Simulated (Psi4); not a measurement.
**C3H7B (SMILES C=CBC) at TPSSh/6-31G(d) (spherical functions)**

Aim: the energy change on altering one bond length of C3H7B at TPSSh/6-31G* (spherical functions), from 2 runs. 

Program for the calculation: Psi4 1.11.

### Step 1. The molecule

C3H7B has 11 atoms, charge 0, and is taken as a singlet. SMILES: `C=CBC`. Geometry: relaxed at PBE0-D4/def2-TZVP. This is one conformer, not always the lowest.

Bond lengths: C1–C2 1.337 Å, C2–B3 1.544 Å, B3–C4 1.560 Å, C1–H5 1.087 Å, C1–H6 1.087 Å, C2–H7 1.091 Å, B3–H8 1.203 Å, C4–H9 1.098 Å, C4–H10 1.090 Å, C4–H11 1.098 Å. Some angles: C1–C2–B3 121.1°, C2–B3–C4 121.9°, C1–C2–H7 117.6°, B3–C2–H7 121.2°, C2–C1–H5 123.0°, C2–C1–H6 120.6°, C2–B3–H8 116.7°, C4–B3–H8 121.5°, B3–C4–H9 109.7°, B3–C4–H10 115.5°.

### Step 2. Energy and gradient at TPSSh/6-31G(d) (spherical functions)

input.in

```
memory 2200 MB

molecule geom {
  0 1
  C
  C 1 1.336913
  B 2 1.544058 1 121.14888
  C 3 1.56038 2 121.8707 1 179.43695
  H 1 1.086979 2 123.02449 3 -179.72302
  H 1 1.086633 5 116.42518 2 -179.87537
  H 2 1.090512 1 117.61317 6 179.93623
  H 3 1.203028 2 116.65593 7 179.70962
  H 4 1.09793 3 109.73541 8 -122.82646
  H 4 1.08995 9 108.39568 3 -126.93287
  H 4 1.097989 10 108.38955 9 112.9385
  units angstrom
  symmetry c1
  no_reorient
  no_com
}

set {
  basis 6-31G*
  puream true
  e_convergence 1e-09
  d_convergence 1e-08
  scf_type pk
  dft_radial_points 99
  dft_spherical_points 590
}

result, w = gradient('tpssh', return_wfn=True)
```

Run with:

```bash
$ psi4 -i input.in -o input.out -n 1
```

input.out:

```text
[...]
  Running in c1 symmetry.
[...]
  Nuclear repulsion =   98.722262806250868
[...]
  Multiplicity = 1
[...]
  Nalpha       = 15
  Nbeta        = 15
[...]
    Number of basis functions: 70
[...]
   @RKS iter   1:  -143.03146338951638   -4.54045e-01   1.10341e-02 DIIS/ADIIS
[...]
   @RKS iter  11:  -143.36722919726807   -1.87583e-12   2.30685e-09 DIIS
[...]
    Orbital Energies [Eh]
    ---------------------
    Doubly Occupied:
       1A    -10.132055     2A    -10.098589     3A    -10.083019
       4A     -6.675018     5A     -0.742105     6A     -0.671784
       7A     -0.559371     8A     -0.469382     9A     -0.413547
      10A     -0.394406    11A     -0.374795    12A     -0.358825
      13A     -0.295302    14A     -0.288170    15A     -0.268458
[...]
  @RKS Final Energy:  -143.36722919726807
   => Energetics <=
    Nuclear Repulsion Energy =             98.7222628062508676
    One-Electron Energy =                -386.2449402087128192
    Two-Electron Energy =                 164.9475271488229851
    DFT Exchange-Correlation Energy =     -20.7920789436291003
    Empirical Dispersion Energy =           0.0000000000000000
    VV10 Nonlocal Energy =                  0.0000000000000000
    Total Energy =                       -143.3672291972680739
[...]
 Multipole Moments:
 ------------------------------------------------------------------------------------
     Multipole            Electronic (a.u.)      Nuclear  (a.u.)        Total (a.u.)
 ------------------------------------------------------------------------------------
 L = 1.  Multiply by 2.5417464519 to convert [e a0] to [Debye]
 Dipole X            :         -0.0191790            0.0222185            0.0030395
 Dipole Y            :          0.2923250            0.0247934            0.3171184
 Dipole Z            :         -1.4369072            1.3290870           -0.1078202
 Magnitude           :                                                    0.3349605
[...]
  -Total Gradient:
     Atom            X                  Y                   Z
    ------   -----------------  -----------------  -----------------
       1       -0.000092255749    -0.000195197665     0.010612406972
       2       -0.000007798613    -0.001639220817    -0.010428766539
       3        0.000104938899     0.004090280345     0.004898834893
       4       -0.000056474103    -0.000376844980    -0.003339926768
       5        0.000047122979    -0.001098218771     0.002064353457
       6        0.000047178195     0.000802554190     0.001601564591
       7       -0.000011202668    -0.002057274345    -0.000735646415
       8       -0.000032540911    -0.000146675818    -0.000237543027
       9        0.002025433045    -0.000850784437    -0.001479434784
      10        0.000001002394     0.002284716495    -0.001509400063
      11       -0.002025314542    -0.000814398582    -0.001445494994
[...]
```

Wall time 44 s (1 thread of Intel Xeon Platinum 8488C (Sapphire Rapids), shared host); peak memory 1.6 GiB.

### Step 3. The distorted shape at the same level

job.py

```python
import psi4

psi4.set_memory('2200 MB')
psi4.set_num_threads(1)
psi4.set_output_file('run.log', False)

mol = psi4.geometry("""
0 1
C     -1.765140     0.363114     1.124567
C     -0.896740    -0.158386     0.252067
B      0.602860     0.205914     0.303067
C      1.633060    -0.402586    -0.698533
H     -2.825640     0.124714     1.119267
H     -1.429740     1.059014     1.888767
H     -1.285040    -0.852486    -0.494033
H      0.940560     0.983914     1.156267
H      1.279900    -0.144300    -1.882900
H      2.664160    -0.074386    -0.567733
H      1.607760    -1.498486    -0.635733
symmetry c1
""")

options = {'basis': '6-31G*', 'puream': True, 'e_convergence': 1e-09, 'd_convergence': 1e-08, 'scf_type': 'pk', 'dft_radial_points': 99, 'dft_spherical_points': 590}
psi4.set_options(options)

e, wfn = psi4.gradient("tpssh", return_wfn=True)
print('gradient / Eh bohr^-1')
print(e.np.round(6))
print(f'energy = {wfn.energy():.10f} Eh')
```

Run with:

```bash
$ python job.py
```

run.log, cut to the lines that bear on the results:

```text
[...]
  Running in c1 symmetry.
[...]
  Nuclear repulsion =   98.188331170126943
[...]
  Multiplicity = 1
[...]
  Nalpha       = 15
  Nbeta        = 15
[...]
    Number of basis functions: 70
[...]
   @RKS iter   1:  -143.01973177069246   -4.94574e-01   1.09273e-02 ADIIS/DIIS
[...]
   @RKS iter  11:  -143.35601401516070   -2.67164e-12   7.11408e-09 DIIS
[...]
    Orbital Energies [Eh]
    ---------------------
    Doubly Occupied:
       1A    -10.131924     2A    -10.100202     3A    -10.098614
       4A     -6.676204     5A     -0.741989     6A     -0.662961
       7A     -0.558894     8A     -0.469189     9A     -0.413755
      10A     -0.394021    11A     -0.364696    12A     -0.354476
      13A     -0.296508    14A     -0.288116    15A     -0.268025
[...]
  @RKS Final Energy:  -143.35601401516070
   => Energetics <=
    Nuclear Repulsion Energy =             98.1883311701269434
    One-Electron Energy =                -385.1972179633125961
    Two-Electron Energy =                 164.3975908107756823
    DFT Exchange-Correlation Energy =     -20.7447180327507219
    Empirical Dispersion Energy =           0.0000000000000000
    VV10 Nonlocal Energy =                  0.0000000000000000
    Total Energy =                       -143.3560140151606674
[...]
 Multipole Moments:
[...]
  -Total Gradient:
     Atom            X                  Y                   Z
    ------   -----------------  -----------------  -----------------
       1        0.006997132182    -0.003937377953    -0.007000501067
       2       -0.005715266712     0.005264164344     0.007099983128
       3        0.001841523102    -0.005108632514    -0.001700832258
       4        0.014380301429    -0.010138903428     0.055183694020
       5        0.002149771049    -0.000340385274    -0.000798420194
       6        0.000489150242    -0.001089867320    -0.001381177238
       7        0.000889771227     0.001222413585     0.001422552578
       8       -0.000565101234     0.000464862820     0.000295998325
       9       -0.018470980901     0.013101634619    -0.059412348330
      10       -0.002051675374    -0.001339164459     0.003073943177
      11        0.000057088599     0.001901512156     0.003216852697
[...]
```

On the terminal:

```text
gradient / Eh bohr^-1
[[ 6.9970e-03 -3.9370e-03 -7.0010e-03]
 [-5.7150e-03  5.2640e-03  7.1000e-03]
 [ 1.8420e-03 -5.1090e-03 -1.7010e-03]
 [ 1.4380e-02 -1.0139e-02  5.5184e-02]
 [ 2.1500e-03 -3.4000e-04 -7.9800e-04]
 [ 4.8900e-04 -1.0900e-03 -1.3810e-03]
 [ 8.9000e-04  1.2220e-03  1.4230e-03]
 [-5.6500e-04  4.6500e-04  2.9600e-04]
 [-1.8471e-02  1.3102e-02 -5.9412e-02]
 [-2.0520e-03 -1.3390e-03  3.0740e-03]
 [ 5.7000e-05  1.9020e-03  3.2170e-03]]
energy = -143.3560140152 Eh
```

It took 44 s on 1 thread of Intel Xeon Platinum 8488C (Sapphire Rapids), shared host; peak memory 1.6 GiB.

### Step 4. Summary of results

At TPSSh/6-31G* (spherical functions):

```
                                                         quantity          value
                                        first shape: total energy  -143.36723 Eh
                                       first shape: dipole moment         0.85 D
                                         first shape: HOMO energy       -7.31 eV
                                         first shape: LUMO energy       -1.71 eV
                                       first shape: HOMO–LUMO gap        5.59 eV
                            first shape: largest force on an atom     0.546 eV/Å
                                    distorted shape: total energy  -143.35601 Eh
                                   distorted shape: dipole moment         0.80 D
                                     distorted shape: HOMO energy       -7.29 eV
                                     distorted shape: LUMO energy       -1.74 eV
                                   distorted shape: HOMO–LUMO gap        5.55 eV
                        distorted shape: largest force on an atom     3.270 eV/Å
energy change with the C4–H9 bond stretched from 1.098 to 1.263 Å       0.305 eV
```

With the C4–H9 bond stretched from 1.098 to 1.263 Å the energy rises by 0.31 eV (29.4 kJ/mol). The first shape isn't relaxed at this level, so the change isn't measured from a minimum. The largest force (first shape) is 0.55 eV/Å: the shape isn't a stationary point for this species at this level.
